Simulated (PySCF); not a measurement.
# Fr⁻: the SCF solver's settings

The same problem is solved with other solver options, one edit a run.

Program: PySCF 2.14.0. Level of theory: method and basis as typed in the scripts. These are calculated values, not measurements.

3 further runs of the same task are left out: 2 for a known fault of the program, 1 that didn't finish.

## (1) The atom

Fr⁻: 1 atom, charge -1, spin multiplicity 1.

## (2) The base run

Input file input.py:

```python
from pyscf import gto, scf, mp

mol = gto.M(
    atom='Fr 0 0 0',
    basis='jorge-tzp-dkh',
    charge=-1,
    spin=0,
    symmetry=True,
    verbose=4,
)
mf = scf.RHF(mol)
mf = mf.sfx2c1e()
mf.kernel()
mp.MP2(mf, frozen=34).kernel()
mf.dip_moment()
print('orbital energies (hartree):', mf.mo_energy[..., max(0, mol.nelec[1]-3):mol.nelec[0]+3].round(4))
```

The run is started by

```sh
$ OMP_NUM_THREADS=1 python input.py
```

Its log is not repeated here.

Base result: E(SCF) = -24230.012089 Eh, 7 cycles, E(MP2) − E(SCF) = -0.41813 Eh.

## (3) Damping 0.5

Edit 1 changes damping: none → 0.5.

input.py: that of step 2 with these lines changed.

```diff
@@ -12,2 +12,4 @@
 mf = mf.sfx2c1e()
+mf.damp = 0.5
+mf.diis_start_cycle = 8
 mf.kernel()
```

The run is started by

```sh
$ OMP_NUM_THREADS=1 python input.py
```

The program printed (excerpt; [...] marks lines left out):

```text
[lines on the frontier levels of each cycle are left out]
PySCF version 2.14.0

[INPUT] verbose = 4
[INPUT] num. atoms = 1
[INPUT] num. electrons = 88
[INPUT] charge = -1
[INPUT] spin (= nelec alpha-beta = 2S) = 0
[INPUT] symmetry True subgroup None
[INPUT] Mole.unit = angstrom
[INPUT] Symbol           X                Y                Z      unit          X                Y                Z       unit  Magmom
[INPUT]  1 Fr     0.000000000000   0.000000000000   0.000000000000 AA    0.000000000000   0.000000000000   0.000000000000 Bohr   0.0

nuclear repulsion = 0
point group symmetry = SO3
symmetry origin: [0. 0. 0.]
symmetry axis x: [1. 0. 0.]
symmetry axis y: [0. 1. 0.]
symmetry axis z: [0. 0. 1.]
num. orbitals of irrep s+0 = 10
num. orbitals of irrep p-1 = 6
num. orbitals of irrep p+0 = 6
num. orbitals of irrep p+1 = 6
num. orbitals of irrep d-2 = 5
num. orbitals of irrep d-1 = 5
num. orbitals of irrep d+0 = 5
num. orbitals of irrep d+1 = 5
num. orbitals of irrep d+2 = 5
num. orbitals of irrep f-3 = 2
num. orbitals of irrep f-2 = 2
num. orbitals of irrep f-1 = 2
num. orbitals of irrep f+0 = 2
num. orbitals of irrep f+1 = 2
num. orbitals of irrep f+2 = 2
num. orbitals of irrep f+3 = 2
number of shells = 23
number of NR pGTOs = 162
number of NR cGTOs = 67
basis = jorge-tzp-dkh
ecp = {}

******** <class 'pyscf.x2c.sfx2c1e.sfX2C1eSymAdaptedRHF'> ********
method = sfX2C1eSymAdaptedRHF
initial guess = minao
damping factor = 0.5
level_shift factor = 0
DIIS = <class 'pyscf.scf.diis.CDIIS'>
diis_start_cycle = 8
diis_space = 8
diis_damp = 0
SCF conv_tol = 1e-09
SCF conv_tol_grad = None
SCF max_cycles = 50
direct_scf = True
direct_scf_tol = 1e-13

******** <class 'pyscf.x2c.sfx2c1e.SpinFreeX2CHelper'> ********
approx = 1e
xuncontract = 1
Freeze 0 electrons in irreps []
    88 free electrons in irreps s+0 p-1 p+0 p+1 d-2 d-1 d+0 d+1 d+2 f-3 f-2 f-1 f+0 f+1 f+2 f+3
Set gradient conv threshold to 3.16228e-05
Initial guess from minao.
init E= -24218.6449421935
cycle= 1 E= -24229.978819287  delta_E= -11.3  |g|= 0.72  |ddm|= 2.41
cycle= 2 E= -24230.0076833308  delta_E= -0.0289  |g|= 0.31  |ddm|= 0.91
cycle= 3 E= -24230.01139154  delta_E= -0.00371  |g|= 0.141  |ddm|= 0.333
cycle= 4 E= -24230.0119333875  delta_E= -0.000542  |g|= 0.067  |ddm|= 0.145
cycle= 5 E= -24230.0120412985  delta_E= -0.000108  |g|= 0.0329  |ddm|= 0.0746
cycle= 6 E= -24230.0120715613  delta_E= -3.03e-05  |g|= 0.0165  |ddm|= 0.0423
cycle= 7 E= -24230.012082013  delta_E= -1.05e-05  |g|= 0.0084  |ddm|= 0.0251
cycle= 8 E= -24230.0120880546  delta_E= -6.04e-06  |g|= 0.000764  |ddm|= 0.0305
cycle= 9 E= -24230.0120884715  delta_E= -4.17e-07  |g|= 0.000229  |ddm|= 0.00716
cycle= 10 E= -24230.0120885049  delta_E= -3.34e-08  |g|= 5.28e-05  |ddm|= 0.00244
cycle= 11 E= -24230.0120885057  delta_E= -8.22e-10  |g|= 3.56e-06  |ddm|= 0.000317
Extra cycle  E= -24230.0120885057  delta_E= 1.82e-11  |g|= 7.72e-07  |ddm|= 1.76e-05
converged SCF energy = -24230.0120885057

******** <class 'pyscf.mp.mp2.RMP2'> ********
nocc = 10, nmo = 33
frozen orbitals 34
E(RMP2) = -24230.4302147862  E_corr = -0.418126280569633
E(SCS-RMP2) = -24230.3715993554  E_corr = -0.359510849676642
E_corr(same-spin) = -0.164123869623367
E_corr(oppo-spin) = -0.254002410946266
Dipole moment(X, Y, Z, Debye): -0.00000, -0.00000, -0.00000
orbital energies (hartree): [-0.4752 -0.4752  0.0094  0.3421  0.3421  0.3421]
```

It took 3.6 s on 1 thread of Arm Neoverse N1, shared host.

This run: E(SCF) = -24230.012089 Eh (no change), 11 cycles, E(MP2) − E(SCF) = -0.41813 Eh.

The script also starts DIIS later, which adds to the count of cycles.

## (4) Level shift 0.1 hartree

Edit 2 changes level shift: none → 0.1 hartree.

input.py: that of step 2 with these lines changed.

```diff
@@ -12,2 +12,3 @@
 mf = mf.sfx2c1e()
+mf.level_shift = 0.1
 mf.kernel()
```

The run is started by

```sh
$ OMP_NUM_THREADS=1 python input.py
```

The program printed:

```text
PySCF version 2.14.0

[INPUT] verbose = 4
[INPUT] num. atoms = 1
[INPUT] num. electrons = 88
[INPUT] charge = -1
[INPUT] spin (= nelec alpha-beta = 2S) = 0
[INPUT] symmetry True subgroup None
[INPUT] Mole.unit = angstrom
[INPUT] Symbol           X                Y                Z      unit          X                Y                Z       unit  Magmom
[INPUT]  1 Fr     0.000000000000   0.000000000000   0.000000000000 AA    0.000000000000   0.000000000000   0.000000000000 Bohr   0.0

nuclear repulsion = 0
point group symmetry = SO3
symmetry origin: [0. 0. 0.]
symmetry axis x: [1. 0. 0.]
symmetry axis y: [0. 1. 0.]
symmetry axis z: [0. 0. 1.]
num. orbitals of irrep s+0 = 10
num. orbitals of irrep p-1 = 6
num. orbitals of irrep p+0 = 6
num. orbitals of irrep p+1 = 6
num. orbitals of irrep d-2 = 5
num. orbitals of irrep d-1 = 5
num. orbitals of irrep d+0 = 5
num. orbitals of irrep d+1 = 5
num. orbitals of irrep d+2 = 5
num. orbitals of irrep f-3 = 2
num. orbitals of irrep f-2 = 2
num. orbitals of irrep f-1 = 2
num. orbitals of irrep f+0 = 2
num. orbitals of irrep f+1 = 2
num. orbitals of irrep f+2 = 2
num. orbitals of irrep f+3 = 2
number of shells = 23
number of NR pGTOs = 162
number of NR cGTOs = 67
basis = jorge-tzp-dkh
ecp = {}

******** <class 'pyscf.x2c.sfx2c1e.sfX2C1eSymAdaptedRHF'> ********
method = sfX2C1eSymAdaptedRHF
initial guess = minao
damping factor = 0
level_shift factor = 0.1
DIIS = <class 'pyscf.scf.diis.CDIIS'>
diis_start_cycle = 1
diis_space = 8
diis_damp = 0
SCF conv_tol = 1e-09
SCF conv_tol_grad = None
SCF max_cycles = 50
direct_scf = True
direct_scf_tol = 1e-13

******** <class 'pyscf.x2c.sfx2c1e.SpinFreeX2CHelper'> ********
approx = 1e
xuncontract = 1
Freeze 0 electrons in irreps []
    88 free electrons in irreps s+0 p-1 p+0 p+1 d-2 d-1 d+0 d+1 d+2 f-3 f-2 f-1 f+0 f+1 f+2 f+3
Set gradient conv threshold to 3.16228e-05
Initial guess from minao.
init E= -24218.6449421935
HOMO (s+0) = -0.0591324373402391  LUMO (d+0) = 0.202869577592831  gap/eV = 7.12944
cycle= 1 E= -24229.9800911678  delta_E= -11.3  |g|= 0.715  |ddm|= 2.38
HOMO (s+0) = 0.0158231532330935  LUMO (d+0) = 0.462420373345758  gap/eV = 12.15253
cycle= 2 E= -24230.0096201796  delta_E= -0.0295  |g|= 0.148  |ddm|= 1.48
HOMO (s+0) = 0.00994922636120887  LUMO (d+0) = 0.444085752485945  gap/eV = 11.81346
cycle= 3 E= -24230.0120082478  delta_E= -0.00239  |g|= 0.0144  |ddm|= 0.346
HOMO (s+0) = 0.00960292552868847  LUMO (d+0) = 0.442837040849649  gap/eV = 11.78890
cycle= 4 E= -24230.0120780416  delta_E= -6.98e-05  |g|= 0.0034  |ddm|= 0.0837
HOMO (s+0) = 0.00946071775804636  LUMO (d+0) = 0.442152121724377  gap/eV = 11.77413
cycle= 5 E= -24230.0120881552  delta_E= -1.01e-05  |g|= 0.000602  |ddm|= 0.0416
HOMO (s+0) = 0.009449841357138  LUMO (d+0) = 0.442085785754059  gap/eV = 11.77262
cycle= 6 E= -24230.0120884954  delta_E= -3.4e-07  |g|= 0.000104  |ddm|= 0.0081
HOMO (s+0) = 0.00944738188431815  LUMO (d+0) = 0.442070346759171  gap/eV = 11.77227
cycle= 7 E= -24230.0120885054  delta_E= -1.01e-08  |g|= 1.53e-05  |ddm|= 0.00149
HOMO (s+0) = 0.0094469832095081  LUMO (d+0) = 0.442068923947948  gap/eV = 11.77224
cycle= 8 E= -24230.0120885057  delta_E= -2.4e-10  |g|= 2.61e-06  |ddm|= 0.000229
HOMO (s+0) = 0.00944695897407177  LUMO (d+0) = 0.342068819680732  gap/eV = 9.05110
Extra cycle  E= -24230.0120885057  delta_E= -1.09e-11  |g|= 5.66e-07  |ddm|= 3.24e-05
converged SCF energy = -24230.0120885057

******** <class 'pyscf.mp.mp2.RMP2'> ********
nocc = 10, nmo = 33
frozen orbitals 34
E(RMP2) = -24230.4302148058  E_corr = -0.418126300097913
E(SCS-RMP2) = -24230.3715993716  E_corr = -0.359510865937082
E_corr(same-spin) = -0.164123877900477
E_corr(oppo-spin) = -0.254002422197436
Dipole moment(X, Y, Z, Debye): -0.00000, -0.00000, -0.00000
orbital energies (hartree): [-0.4752 -0.4752  0.0094  0.3421  0.3421  0.3421]
```

It took 3.5 s on 1 thread of Arm Neoverse N1, shared host.

Result: E(SCF) = -24230.012089 Eh (no change), 8 cycles, E(MP2) − E(SCF) = -0.41813 Eh.

## (5) Damping 0.95

Edit 3 changes damping: none → 0.95.

input.py: that of step 2 with these lines changed.

```diff
@@ -12,2 +12,4 @@
 mf = mf.sfx2c1e()
+mf.damp = 0.95
+mf.diis_start_cycle = 8
 mf.kernel()
```

The run is started by

```sh
$ OMP_NUM_THREADS=1 python input.py
```

The program printed:

```text
PySCF version 2.14.0

[INPUT] verbose = 4
[INPUT] num. atoms = 1
[INPUT] num. electrons = 88
[INPUT] charge = -1
[INPUT] spin (= nelec alpha-beta = 2S) = 0
[INPUT] symmetry True subgroup None
[INPUT] Mole.unit = angstrom
[INPUT] Symbol           X                Y                Z      unit          X                Y                Z       unit  Magmom
[INPUT]  1 Fr     0.000000000000   0.000000000000   0.000000000000 AA    0.000000000000   0.000000000000   0.000000000000 Bohr   0.0

nuclear repulsion = 0
point group symmetry = SO3
symmetry origin: [0. 0. 0.]
symmetry axis x: [1. 0. 0.]
symmetry axis y: [0. 1. 0.]
symmetry axis z: [0. 0. 1.]
num. orbitals of irrep s+0 = 10
num. orbitals of irrep p-1 = 6
num. orbitals of irrep p+0 = 6
num. orbitals of irrep p+1 = 6
num. orbitals of irrep d-2 = 5
num. orbitals of irrep d-1 = 5
num. orbitals of irrep d+0 = 5
num. orbitals of irrep d+1 = 5
num. orbitals of irrep d+2 = 5
num. orbitals of irrep f-3 = 2
num. orbitals of irrep f-2 = 2
num. orbitals of irrep f-1 = 2
num. orbitals of irrep f+0 = 2
num. orbitals of irrep f+1 = 2
num. orbitals of irrep f+2 = 2
num. orbitals of irrep f+3 = 2
number of shells = 23
number of NR pGTOs = 162
number of NR cGTOs = 67
basis = jorge-tzp-dkh
ecp = {}

******** <class 'pyscf.x2c.sfx2c1e.sfX2C1eSymAdaptedRHF'> ********
method = sfX2C1eSymAdaptedRHF
initial guess = minao
damping factor = 0.95
level_shift factor = 0
DIIS = <class 'pyscf.scf.diis.CDIIS'>
diis_start_cycle = 8
diis_space = 8
diis_damp = 0
SCF conv_tol = 1e-09
SCF conv_tol_grad = None
SCF max_cycles = 50
direct_scf = True
direct_scf_tol = 1e-13

******** <class 'pyscf.x2c.sfx2c1e.SpinFreeX2CHelper'> ********
approx = 1e
xuncontract = 1
Freeze 0 electrons in irreps []
    88 free electrons in irreps s+0 p-1 p+0 p+1 d-2 d-1 d+0 d+1 d+2 f-3 f-2 f-1 f+0 f+1 f+2 f+3
Set gradient conv threshold to 3.16228e-05
Initial guess from minao.
init E= -24218.6449421935
HOMO (s+0) = -0.1095060148809  LUMO (d+0) = 0.102876342027955  gap/eV = 5.77922
cycle= 1 E= -24229.978819287  delta_E= -11.3  |g|= 0.72  |ddm|= 2.41
HOMO (s+0) = -0.103107838859312  LUMO (d+0) = 0.116084499701477  gap/eV = 5.96453
cycle= 2 E= -24229.9829718891  delta_E= -0.00415  |g|= 0.679  |ddm|= 0.101
HOMO (s+0) = -0.0970703116896166  LUMO (d+0) = 0.128534882873282  gap/eV = 6.13903
cycle= 3 E= -24229.986601965  delta_E= -0.00363  |g|= 0.64  |ddm|= 0.0929
HOMO (s+0) = -0.0913709219405796  LUMO (d+0) = 0.140274557274563  gap/eV = 6.30339
cycle= 4 E= -24229.9897759508  delta_E= -0.00317  |g|= 0.604  |ddm|= 0.0857
HOMO (s+0) = -0.0859888856715583  LUMO (d+0) = 0.151347180906124  gap/eV = 6.45824
cycle= 5 E= -24229.9925516237  delta_E= -0.00278  |g|= 0.569  |ddm|= 0.0792
HOMO (s+0) = -0.0809049630885825  LUMO (d+0) = 0.161793318999776  gap/eV = 6.60416
cycle= 6 E= -24229.9949793021  delta_E= -0.00243  |g|= 0.537  |ddm|= 0.0733
HOMO (s+0) = -0.0761013024939801  LUMO (d+0) = 0.171650720394749  gap/eV = 6.74168
cycle= 7 E= -24229.9971028566  delta_E= -0.00212  |g|= 0.507  |ddm|= 0.068
HOMO (s+0) = 0.0133072320000924  LUMO (d+0) = 0.356161116602283  gap/eV = 9.32953
cycle= 8 E= -24230.0105218094  delta_E= -0.0134  |g|= 0.116  |ddm|= 1.11
HOMO (s+0) = 0.00879152871447997  LUMO (d+0) = 0.3396977557966  gap/eV = 9.00442
cycle= 9 E= -24230.0119204636  delta_E= -0.0014  |g|= 0.0385  |ddm|= 0.307
HOMO (s+0) = 0.00951541761026786  LUMO (d+0) = 0.34241825095303  gap/eV = 9.05875
cycle= 10 E= -24230.0120871928  delta_E= -0.000167  |g|= 0.00127  |ddm|= 0.085
HOMO (s+0) = 0.00944316528178324  LUMO (d+0) = 0.342058361824174  gap/eV = 9.05092
cycle= 11 E= -24230.0120885045  delta_E= -1.31e-06  |g|= 6.63e-05  |ddm|= 0.0168
HOMO (s+0) = 0.00944687767655705  LUMO (d+0) = 0.342068531621728  gap/eV = 9.05110
cycle= 12 E= -24230.0120885057  delta_E= -1.22e-09  |g|= 4.38e-06  |ddm|= 0.000401
HOMO (s+0) = 0.00944692934276747  LUMO (d+0) = 0.342068692069947  gap/eV = 9.05110
cycle= 13 E= -24230.0120885057  delta_E= -3.64e-12  |g|= 5.34e-07  |ddm|= 3.08e-05
HOMO (s+0) = 0.0094468903912146  LUMO (d+0) = 0.342068501894496  gap/eV = 9.05110
Extra cycle  E= -24230.0120885057  delta_E= -7.28e-12  |g|= 1.68e-07  |ddm|= 2.31e-06
converged SCF energy = -24230.0120885057

******** <class 'pyscf.mp.mp2.RMP2'> ********
nocc = 10, nmo = 33
frozen orbitals 34
E(RMP2) = -24230.4302147609  E_corr = -0.418126255178465
E(SCS-RMP2) = -24230.3715993336  E_corr = -0.359510827918642
E_corr(same-spin) = -0.164123859571749
E_corr(oppo-spin) = -0.254002395606716
Dipole moment(X, Y, Z, Debye): -0.00000, -0.00000, -0.00000
orbital energies (hartree): [-0.4752 -0.4752  0.0094  0.3421  0.3421  0.3421]
```

It took 3.5 s on 1 thread of Arm Neoverse N1, shared host.

Result: E(SCF) = -24230.012089 Eh (no change), 13 cycles, E(MP2) − E(SCF) = -0.41813 Eh.

The script also starts DIIS later, which adds to the count of cycles.

## (6) Comparison

```tsv
run	E(SCF) (hartree)	from base (eV)	cycles	gap (eV)	after the SCF
base	-24230.012089	0	7	9.05	MP2 correlation -11.378 eV, core frozen
damping 0.5	-24230.012089	0.0000	11	9.05	MP2 correlation -11.378 eV, core frozen
level shift 0.1 hartree	-24230.012089	0.0000	8	9.05	MP2 correlation -11.378 eV, core frozen
damping 0.95	-24230.012089	0.0000	13	9.05	MP2 correlation -11.378 eV, core frozen
```

Wall time on 1 thread of Arm Neoverse N1, shared host, start-up included: base 3.3 s; damping 0.5 3.6 s; level shift 0.1 hartree 3.5 s; damping 0.95 3.5 s.

Distance from each run's final energy (log10 hartree) by cycle:

```tsv
run	cycle 1	cycle 2	cycle 3	cycle 5	cycle 8	cycle 12
base	-1.5	-2.5	-4.1	-8.7	done	done
damping 0.5	-1.5	-2.4	-3.2	-4.3	-6.3	done
level shift 0.1 hartree	-1.5	-2.6	-4.1	-6.5	< -11	done
damping 0.95	-1.5	-1.5	-1.6	-1.7	-2.8	< -11
```

What this shows: The highest filled level of this anion is positive: the basis lacks diffuse functions or the electron is not bound, so these numbers hang on the basis. The SCF energy stays the same, to the digits that matter, with damping 0.5 or level shift 0.1 hartree or damping 0.95. The base needs 7 cycles and the run with damping 0.95 needs 13.
